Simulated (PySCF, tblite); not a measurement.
# C5H8Ge2: geometry, infrared bands and NMR shifts

Aim: predict the infrared bands and NMR shifts of C5H8Ge2 (`[CH3][GeH2][C]#CC#[C][GeH3]`).

Programs: tblite 0.8.0 and PySCF 2.14.0, with density-fitted response routines of our own. Each step states its level of theory. These are calculated values for one molecule in the gas phase, unless marked as measured. Atoms are numbered from 0 throughout.

## (1) Starting geometry

15 atoms, charge 0, multiplicity 1; geometry from: force field or distance geometry start.

Bonds of the start (Å): C0–Ge1 1.93, Ge1–C2 1.91, C2–C3 1.20, C3–C4 1.41, C4–C5 1.20, C5–Ge6 1.90, C0–H7 1.10, C0–H8 1.11, C0–H9 1.10, Ge1–H10 1.54, Ge1–H11 1.56, Ge6–H12 1.55, Ge6–H13 1.55, Ge6–H14 1.55.

## (2) Optimising the geometry with GFN2-xTB

What the job is given:

```
{"job": {"kind": "relax", "xc": "GFN2-xTB", "basis": "xTB"}, "charge": 0, "multiplicity": 1}
C     -3.739600    -0.324900    -0.254200
Ge    -2.696900     0.648700     1.052500
C     -0.842600     0.392000     0.696400
C      0.318300     0.244200     0.448500
C      1.689400     0.048600     0.187800
C      2.856400    -0.109500    -0.058600
Ge     4.701900    -0.355900    -0.431000
H     -3.495700    -1.397800    -0.198900
H     -4.822000    -0.181000    -0.037600
H     -3.521600     0.062400    -1.263100
H     -3.037300     2.152300     0.988800
H     -3.016300     0.100800     2.480700
H      4.993000    -1.872800    -0.553300
H      5.066300     0.359800    -1.754500
H      5.542300     0.241100     0.732200
```

Launch:

```bash
$ OMP_NUM_THREADS=1 python probes_run.py task.json out
```

One launch serves the whole session: the jobs run in the order shown.

The program printed:

```text
step      E/eV     max force
  0    -502.68032    3.556
  1    -502.57916    5.616
  2    -502.82087    0.708
  3    -502.84517    0.520
  4    -502.86545    1.546
  5    -502.88207    0.613
  6    -502.88914    0.235
  7    -502.89378    0.246
  8    -502.89652    0.234
  9    -502.89920    0.148
 10    -502.90138    0.131
 11    -502.90390    0.242
 12    -502.90569    0.191
 13    -502.90656    0.070
 14    -502.90699    0.065
 15    -502.90735    0.105
 16    -502.90769    0.099
 17    -502.90795    0.049
 18    -502.90812    0.038
 19    -502.90825    0.048
 20    -502.90838    0.052
 21    -502.90850    0.039
 22    -502.90858    0.020
 23    -502.90862    0.014
 24    -502.90864    0.013
 25    -502.90866    0.013
 26    -502.90867    0.008
```

Along the way: (the energy doesn't fall at every step)

| step | energy from step 0 (eV) | largest force (eV/Å) |
| --- | --- | --- |
| 0 | 0.0000 | 3.5561 |
| 1 | 0.1012 | 5.6159 |
| 2 | -0.1406 | 0.7080 |
| 3 | -0.1649 | 0.5198 |
| 4 | -0.1851 | 1.5461 |
| 5 | -0.2018 | 0.6125 |
| 6 | -0.2088 | 0.2350 |
| 7 | -0.2135 | 0.2461 |
| 8 | -0.2162 | 0.2338 |
| 9 | -0.2189 | 0.1476 |
| 10 | -0.2211 | 0.1305 |
| 11 | -0.2236 | 0.2418 |
| 12 | -0.2254 | 0.1913 |
| 13 | -0.2262 | 0.0705 |
| 14 | -0.2267 | 0.0651 |
| 15 | -0.2270 | 0.1049 |
| 16 | -0.2274 | 0.0988 |
| 17 | -0.2276 | 0.0486 |
| 18 | -0.2278 | 0.0379 |
| 19 | -0.2279 | 0.0483 |
| 20 | -0.2281 | 0.0520 |
| 21 | -0.2282 | 0.0385 |
| 22 | -0.2283 | 0.0197 |
| 23 | -0.2283 | 0.0142 |
| 24 | -0.2283 | 0.0128 |
| 25 | -0.2283 | 0.0134 |
| 26 | -0.2283 | 0.0075 |

Close pairs (by a distance rule), those that changed most:

| bond | before (Å) | after (Å) | change (Å) |
| --- | --- | --- | --- |
| Ge6–H14 | 1.554 | 1.491 | -0.063 |
| Ge1–H11 | 1.563 | 1.502 | -0.061 |
| Ge6–H12 | 1.549 | 1.491 | -0.058 |
| Ge6–H13 | 1.548 | 1.491 | -0.057 |
| C3–C4 | 1.409 | 1.356 | -0.053 |
| Ge1–H10 | 1.543 | 1.501 | -0.042 |
| C0–Ge1 | 1.935 | 1.963 | +0.029 |
| C0–H8 | 1.113 | 1.087 | -0.026 |

The next job starts from the end point, and lists it.

## (3) Vibrational analysis with GFN2-xTB

What the job is given:

```
{"job": {"kind": "ir", "xc": "GFN2-xTB", "basis": "xTB"}, "charge": 0, "multiplicity": 1}
C     -3.745070    -0.333208    -0.266177
Ge    -2.675465     0.643173     1.059249
C     -0.829026     0.408203     0.707807
C      0.349997     0.243550     0.462371
C      1.666431     0.061621     0.191862
C      2.844964    -0.105598    -0.055549
Ge     4.675740    -0.354599    -0.422608
H     -3.516171    -1.395737    -0.235111
H     -4.806853    -0.206844    -0.071697
H     -3.536015     0.029681    -1.269631
H     -2.942564     2.120217     1.025519
H     -2.920573     0.151984     2.456892
H      4.948528    -1.815694    -0.544617
H      5.010325     0.337368    -1.700576
H      5.471338     0.223873     0.697904
```

The program printed:

```text
mode    cm-1     km/mol
  1      12.0      0.08
  2      41.6      0.60
  3      50.6      0.43
  4      98.1      0.54
  5     118.0      0.14
  6     154.6      0.01
  7     188.5      1.44
  8     227.6      0.04
  9     237.1      0.99
 10     267.0     12.05
 11     410.1     52.74
 12     426.0      0.38
 13     426.0      0.03
 14     529.4    160.73
 15     545.0    118.13
 16     545.0    119.61
 17     594.6     64.55
 18     615.7     34.77
 19     665.5    266.87
 20     771.3    731.93
 21     803.6    160.22
 22     819.6     74.90
 23     836.0    113.12
 24     839.0    116.28
 25     839.5    135.94
 26    1102.9      0.23
 27    1328.9      2.20
 28    1456.7      0.11
 29    1457.6      0.15
 30    1970.5    333.58
 31    2016.2    494.51
 32    2019.4    206.72
 33    2089.7    443.31
 34    2091.2    436.04
 35    2192.6     75.61
 36    2250.7      1.44
 37    3013.2     30.68
 38    3014.2     18.28
 39    3019.0     20.24
```

The strongest bands and the atoms that carry them (share of the mass-weighted mode):

| cm⁻¹ | km/mol | atoms |
| --- | --- | --- |
| 529 | 160.7 | C3 21 %, C4 20 %, C2 17 %, C5 16 % |
| 666 | 266.9 | H11 39 %, H10 38 % |
| 771 | 731.9 | H14 31 %, H12 31 %, H13 31 % |
| 1970 | 333.6 | H11 51 %, H10 48 % |
| 2016 | 494.5 | H10 51 %, H11 48 % |
| 2019 | 206.7 | H12 34 %, H13 34 %, H14 32 % |
| 2090 | 443.3 | H12 52 %, H13 46 % |
| 2091 | 436.0 | H14 67 %, H13 19 %, H12 13 % |

## (4) Nuclear shieldings: PBE0/pcSseg-1

Same as in step 3 but for these lines:

```diff
@@ -1,2 +1,2 @@
-{"job": {"kind": "ir", "xc": "GFN2-xTB", "basis": "xTB"}, "charge": 0, "multiplicity": 1}
+{"job": {"kind": "nmr", "xc": "PBE0", "basis": "pcSseg-1"}, "charge": 0, "multiplicity": 1}
 C     -3.745070    -0.333208    -0.266177
```

Level: GIAO PBE0/pcSseg-1 NMR shielding, non-relativistic, gas phase.

The program printed:

```text
coarse grid: 60512 points
cycle   1  E = -4347.8754869144  dE = -5.540e-01  |g| = 1.264e+00  |ddm| = 4.606e+00
cycle   2  E = -4347.8396841211  dE =  3.580e-02  |g| = 1.272e+00  |ddm| = 1.439e+00
cycle   3  E = -4347.9958477333  dE = -1.562e-01  |g| = 1.192e-01  |ddm| = 8.646e-01
cycle   4  E = -4347.9958105468  dE =  3.719e-05  |g| = 9.688e-02  |ddm| = 1.319e-01
cycle   5  E = -4347.9980861250  dE = -2.276e-03  |g| = 1.007e-02  |ddm| = 6.943e-02
cycle   6  E = -4347.9981081683  dE = -2.204e-05  |g| = 3.762e-03  |ddm| = 1.168e-02
cycle   7  E = -4347.9981111261  dE = -2.958e-06  |g| = 1.417e-03  |ddm| = 4.008e-03
final grid: 125096 points
cycle   8  E = -4347.9981105901  dE =  2.778e-06  |g| = 3.415e-03  |ddm| = 4.283e-03
cycle   9  E = -4347.9980921636  dE =  1.843e-05  |g| = 8.683e-03  |ddm| = 9.672e-03
cycle  10  E = -4347.9981139221  dE = -2.176e-05  |g| = 2.113e-04  |ddm| = 6.974e-03
cycle  11  E = -4347.9981139311  dE = -9.044e-09  |g| = 4.108e-05  |ddm| = 1.681e-04
cycle  12  E = -4347.9981139314  dE = -3.411e-10  |g| = 1.695e-05  |ddm| = 3.815e-05
converged SCF energy = -4347.9981139314

GIAO shielding tensors (ppm)
atom      isotropic    diamagn.    paramagn.     s11        s22        s33       span
  0 C      191.369     250.437     -59.068    185.251    192.145    196.711     11.460
  1 Ge    1523.250    2755.503   -1232.253   1447.552   1513.029   1609.170    161.619
  2 C      101.139     274.520    -173.381      5.102     10.882    287.434    282.332
  3 C       86.827     248.767    -161.940     -3.489     -2.606    266.576    270.065
  4 C       85.733     248.657    -162.924     -6.228     -6.062    269.489    275.717
  5 C      106.971     275.585    -168.614     17.487     18.259    285.168    267.681
  6 Ge    1610.185    2755.201   -1145.017   1578.292   1578.792   1673.469     95.177
  7 H       31.105      30.986       0.119     26.035     28.568     38.712     12.676
  8 H       31.458      25.850       5.608     26.131     27.743     40.500     14.369
  9 H       31.105      31.155      -0.051     26.039     28.559     38.715     12.676
 10 H       27.446      28.873      -1.427     20.439     22.713     39.186     18.747
 11 H       27.444      28.806      -1.362     20.437     22.715     39.181     18.743
 12 H       27.751      28.357      -0.605     20.699     23.068     39.486     18.787
 13 H       27.751      28.354      -0.603     20.700     23.058     39.495     18.795
 14 H       27.745      28.049      -0.304     20.680     23.036     39.519     18.839
```

Wall time 88 s (1 thread of Arm Neoverse N1, shared host); peak memory 0.91 GiB.

Shifts follow as δ = σ(reference) − σ, with reference shieldings (ppm) from runs at the same level and on the same kind of geometry: 1H TMS 31.72, 13C TMS 186.9, 73Ge GeMe4 1331. The references are single molecules in the gas phase. Atoms listed in one row are averaged.

| atoms | environment | σ (ppm) | δ (ppm) |
| --- | --- | --- | --- |
| C4 | alkyne carbon | 85.7 | 101.2 |
| C3 | alkyne carbon | 86.8 | 100.1 |
| C2 | alkyne carbon | 101.1 | 85.8 |
| C5 | alkyne carbon | 107.0 | 80.0 |
| C0 | methyl carbon bonded to Ge | 191.4 | -4.4 |
| H10, H11 | hydrogen on a germanium bonded to 2 C | 27.45 | 4.27 |
| H12, H13, H14 | hydrogen on a germanium bonded to C | 27.75 | 3.97 |
| H7, H8, H9 | hydrogen on a methyl carbon bonded to Ge | 31.22 | 0.49 |
| Ge1 | germanium bonded to 2 C, 2 H | 1523 | -192 |
| Ge6 | germanium bonded to C, 3 H | 1610 | -279 |

Charges from the same density, by scheme (e):

| atoms | Mulliken | IAO | Hirshfeld | ESP fit |
| --- | --- | --- | --- | --- |
| C0 | -0.55 | -0.68 | -0.20 | -0.56 |
| Ge1 | 0.48 | 0.69 | 0.37 | 0.65 |
| C2 | -0.47 | -0.28 | -0.13 | -0.36 |
| C3 | 0.13 | -0.03 | -0.04 | 0.11 |
| C4 | 0.14 | -0.02 | -0.04 | -0.04 |
| C5 | -0.50 | -0.29 | -0.14 | -0.19 |
| Ge6 | 0.33 | 0.54 | 0.34 | 0.33 |

Mayer bond orders: C0–Ge1 1.01, Ge1–C2 0.84, C2–C3 2.29, C3–C4 0.88, C4–C5 2.27, C5–Ge6 0.87.

Orbitals, density, ELF and potential are computed afterwards from the orbital file.

Frontier orbitals at PBE0/pcSseg-1, with the share of their density that lies nearest to each atom:

| orbital | energy (eV) | lies on |
| --- | --- | --- |
| HOMO | -7.31 | C2, C5 about 29 % each; C3, C4 about 16 % each |
| LUMO | -1.18 | C2, C5 about 25 % each; C3, C4 about 14 % each |

ELF in a plane through or near 9 of the atoms.

Values, 10 rows by 14 columns:
```
0.00 0.00 0.00 0.00 0.00 0.00 0.00 0.00 0.00 0.00 0.00 0.00 0.00 0.00
0.00 0.00 0.00 0.00 0.00 0.00 0.00 0.00 0.00 0.01 0.01 0.00 0.00 0.00
0.00 0.00 0.64 0.13 0.00 0.02 0.02 0.16 0.04 0.15 0.10 0.00 0.00 0.00
0.00 0.36 1.00 0.69 0.25 0.44 0.28 0.68 0.60 0.16 0.32 0.00 0.00 0.00
0.00 0.26 0.98 0.31 0.71 0.75 0.81 0.85 0.84 0.56 0.24 0.02 0.00 0.00
0.00 0.02 0.19 0.68 0.63 0.86 0.77 0.82 0.61 0.57 0.70 0.99 0.04 0.00
0.00 0.01 0.34 0.28 0.47 0.51 0.09 0.29 0.03 0.32 0.17 0.99 0.07 0.00
0.00 0.00 0.10 0.11 0.02 0.05 0.00 0.00 0.00 0.10 0.34 0.15 0.00 0.00
0.00 0.00 0.00 0.01 0.00 0.00 0.00 0.00 0.00 0.01 0.04 0.00 0.00 0.00
0.00 0.00 0.00 0.00 0.00 0.00 0.00 0.00 0.00 0.00 0.00 0.00 0.00 0.00
```
The map spans 16.0 Å across and 8.5 Å up, centred on the molecule. Atoms in the plane (x, y in Å): C0 (3.7, -0.9), Ge1 (2.8, 0.9), C2 (0.9, 0.6), C3 (-0.3, 0.4), C4 (-1.7, 0.2), C5 (-2.9, 0.1), Ge6 (-4.7, -0.2), H8 (4.8, -0.8), H14 (-5.4, 1.1).

log10 of the density (e/Å³) in the same plane.

Ten even steps from '0' (-4.0) to '9' (2.2):
```
0000000000000000000000000000
0000000000000000011110000000
0000000000000001122221000000
0001121100111122223322100000
0012332222222333334432100000
0023443233333444445543200000
0124554344444555556653210000
0134665455555666668753210000
0134665566666779669854320000
0134577667786877667654421000
0124589666666665555666542000
0124567555555444445686642000
0123455444443333335676542000
0023444433332222234665431000
0012333322221111124554321000
0012222211110000123343210000
0001121100000000012222100000
0000010000000000001111000000
0000000000000000000000000000
0000000000000000000000000000
```
The map spans 16.0 Å across and 8.5 Å up, centred on the molecule. Atoms in the plane (x, y in Å): C0 (3.7, -0.9), Ge1 (2.8, 0.9), C2 (0.9, 0.6), C3 (-0.3, 0.4), C4 (-1.7, 0.2), C5 (-2.9, 0.1), Ge6 (-4.7, -0.2), H8 (4.8, -0.8), H14 (-5.4, 1.1).

On the surface of density 0.002 e/bohr³ the electrostatic potential runs from -0.69 V near C3 to 1.17 V near H14.

## (5) Outcome

| quantity | value |
| --- | --- |
| strongest single infrared mode (GFN2-xTB) | 771 cm⁻¹, 732 km/mol |
| zero-point energy (GFN2-xTB) | 57.3 kcal/mol |
| 13C shifts against TMS (PBE0/pcSseg-1) | 101.2, 100.1, 85.8, 80.0, -4.4 ppm |
| 1H shifts against TMS (PBE0/pcSseg-1, means over atoms taken as alike) | 4.27, 3.97, 0.49 ppm |
| 73Ge shifts against GeMe4 (PBE0/pcSseg-1) | -192, -279 ppm |
| surface potential, least and greatest | -0.69 V and 1.17 V |

What this shows: Over 26 steps the energy fell by 0.228 eV; of the close pairs, Ge6–H14 changed most, 1.554 to 1.491 Å. All 39 modes are real, so the xTB geometry is a minimum. The strongest single mode, at 771 cm⁻¹, has its largest shares on H14, H12 and H13 (the list is cut at 3 atoms). Unscaled tight-binding wavenumbers are off by several per cent, some by more. Its intensities can rank the bands wrongly. By nearest atom (PBE0/pcSseg-1), the HOMO sits on C2, C5 about 29 % each; C3, C4 about 16 % each and the LUMO on C2, C5 about 25 % each; C3, C4 about 14 % each. Spin-orbit coupling is left out, which matters for shieldings and couplings at and beside the heavy atoms.
